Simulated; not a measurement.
**One shape, several levels: SiSe (SMILES [Si][Se])**

We compute a comparison of 6 runs (PBE/STO-3G, PBE0/STO-3G, RPA@PBE/STO-3G, UMP2/STO-3G, CCSDT(Q)/STO-3G, CCSD/STO-3G) of SiSe. 

Program for the calculation: unnamed code.

48 further runs of the same task are left out: 13 that didn't finish, 35 set aside as unsound or not needed.

### 1 The system as given

SiSe: 2 atoms, total charge 0, spin state singlet. SMILES: `[Si][Se]`. The Se2–Si1 distance was set to 2.656 Å, away from the relaxed value.

Bond lengths: Si1–Se2 2.656 Å.

### 2 A single-point energy at PBE/STO-3G (run 1)

Contents of molecule.yaml:

```yaml
crystal:
  periodic: [false, false, false]
  atoms:
    - {symbol: Si, position_ang: [0.000000, 0.000000, -0.531170]}
    - {symbol: Se, position_ang: [0.000000, 0.000000, 2.124530]}
basis:
  gaussian: {orbitals: STO-3G}
hamiltonian: {xc: pbe}
accuracy: high
```

Command:

```
$ dft run molecule.yaml --threads 1 --pin off --max-ram 2610MiB --events-out events.jsonl --progress --plain --runs-dir runs
```

Log:

```text
Warning: RAYON_NUM_THREADS=1 ignored (pool sized by the plan → 1); use --threads N
Functional definition: PBE
  name "PBE"
  parameter kappa = 0.804
  parameter beta = 0.06672455060314922
  exchange = pbe_x(kappa = kappa, mu = beta*pi^2/3)
  correlation = pbe_c(beta = beta)
354 factors; integrals over basis functions are off by at most 1.1e-8 eV
mean field evaluation 1: about -72380.0530 eV, gradient 3.2e1 eV
mean field evaluation 2: about -72267.7793 eV, gradient 6.3e1 eV
mean field evaluation 4: about -72373.8532 eV, gradient 3.3e1 eV
mean field evaluation 8: about -72391.0775 eV, gradient 3.8e-2 eV
mean field evaluation 16: about -72391.0468 eV, gradient 3.0e-9 eV
mean field -72391.04677328 eV, -2660.3219005042 hartree, gradient 3.0e-9 eV, S^2 0.000000; 0 other end points of the search recorded, 0 dependent functions left out
reference -72391.04677488 eV, -2660.3219005630 hartree; 24, 24 occupied and 3, 3 virtual orbitals, 354 factors
Total energy: -72391.04677488 eV, -2660.3219005630 hartree
```

Wall time 1.1 s (1 thread of Arm Neoverse V1, shared host); peak memory 0.089 GiB.

### 3 A single-point energy at PBE0/STO-3G (run 2)

Changes to molecule.yaml since step 2:

```diff
@@ -7,3 +7,3 @@
   gaussian: {orbitals: STO-3G}
-hamiltonian: {xc: pbe}
+hamiltonian: {xc: pbe0}
 accuracy: high
```

Command:

```
$ dft run molecule.yaml --threads 1 --pin off --max-ram 2610MiB --events-out events.jsonl --progress --plain --runs-dir runs
```

Log:

```text
Warning: RAYON_NUM_THREADS=1 ignored (pool sized by the plan → 1); use --threads N
Functional definition: PBE0
  name "PBE0"
  parameter a = 0.25
[... 2 set-up lines as earlier in the session ...]
  exchange = (1 - a)*pbe_x(kappa = kappa, mu = beta*pi^2/3) + a*exact_x
[... 1 set-up line as earlier in the session ...]
354 factors; integrals over basis functions are off by at most 1.1e-8 eV
mean field evaluation 1: about -72386.7760 eV, gradient 3.1e1 eV
mean field evaluation 2: about -72281.4589 eV, gradient 7.3e1 eV
mean field evaluation 4: about -72387.3281 eV, gradient 3.1e1 eV
mean field evaluation 8: about -72393.5486 eV, gradient 2.3e1 eV
mean field evaluation 16: about -72397.2291 eV, gradient 6.6e-7 eV
mean field -72397.22911035 eV, -2660.5490972009 hartree, gradient 1.1e-8 eV, S^2 0.000000; 0 other end points of the search recorded, 0 dependent functions left out
reference -72397.22911155 eV, -2660.5490972452 hartree; 24, 24 occupied and 3, 3 virtual orbitals, 354 factors
Total energy: -72397.22911155 eV, -2660.5490972452 hartree
```

Wall time 1.1 s (1 thread of Arm Neoverse V1, shared host); peak memory 0.089 GiB.

Runs 3 to 5 aren't shown in full; the table further down has their settings and results.

### 4 The energy at CCSD/STO-3G (run 6)

Contents of in.yaml:

```yaml
crystal:
  periodic: [false, false, false]
  atoms:
    - {symbol: Si, position_ang: [0.000000, 0.000000, -0.531170]}
    - {symbol: Se, position_ang: [0.000000, 0.000000, 2.124530]}
basis:
  gaussian:
    orbitals: STO-3G
correlation:
  method: ccsd
  frozen_orbitals: {Se: 9, Si: 5}
accuracy: high
scf:
  omitted_lower_state_checks: [cluster_reference, increment]
```

Command:

```
$ dft run in.yaml --threads 1 --pin off --max-ram 2610MiB --events-out events.jsonl --progress --plain --runs-dir runs
```

Log:

```text
Warning: RAYON_NUM_THREADS=1 ignored (pool sized by the plan → 1); use --threads N
[... 15 lines left out ...]
14 core orbitals not correlated: weight in the atoms' cores, before any rotation towards them, 1.000 or more for the frozen orbitals, at most 0.000 for the correlated occupied ones
[... 27 lines left out ...]
Total energy: -72358.08662229 eV, -2659.1106372963 hartree
Checks for a lower state left out: cluster_reference, increment
```

Wall time 0.52 s (1 thread of Arm Neoverse V1, shared host).

### 5 Overview of the runs

| run | level | frozen core orbitals | energy (Eh) | wall time |
| --- | --- | --- | --- | --- |
| 1 | PBE/STO-3G | – | -2660.321901 | 1.1 s |
| 2 | PBE0/STO-3G | – | -2660.549097 | 1.1 s |
| 3 | RPA@PBE/STO-3G | 14 | -2659.182608 | 1.7 s |
| 4 | UMP2/STO-3G | 14 | -2659.094113 | 1.8 s |
| 5 | CCSDT(Q)/STO-3G | 14 | -2659.173966 | 1.1 s |
| 6 | CCSD/STO-3G | 14 | -2659.110637 | 0.52 s |

### 6 Summary of results

| quantity | value |
| --- | --- |
| run 6: total energy | -2659.11064 Eh |
| run 6: correlation energy (14 core orbitals frozen) | -107.3 mEh |
| run 6: T1 diagnostic | 0.101 |

What this shows: Totals of different functionals can't be ranked against each other. In run 6 the T1 diagnostic is large, so a single reference may not serve. In runs 3, 5, 6 the log says that unrestricted orbitals would lower the reference, so the values rest on an unstable closed-shell determinant (other closed-shell runs at this shape may share the fault). In runs 1, 2, 3, 4, 5, 6 the basis is minimal, so the values are rough. Spin contamination of the reference: run 4 ⟨S²⟩ = 1.04. Where it is this large, the reference is a mixture of spin states, and values that rest on it are in doubt. All runs together took 7.3 s, the longest 1.8 s.
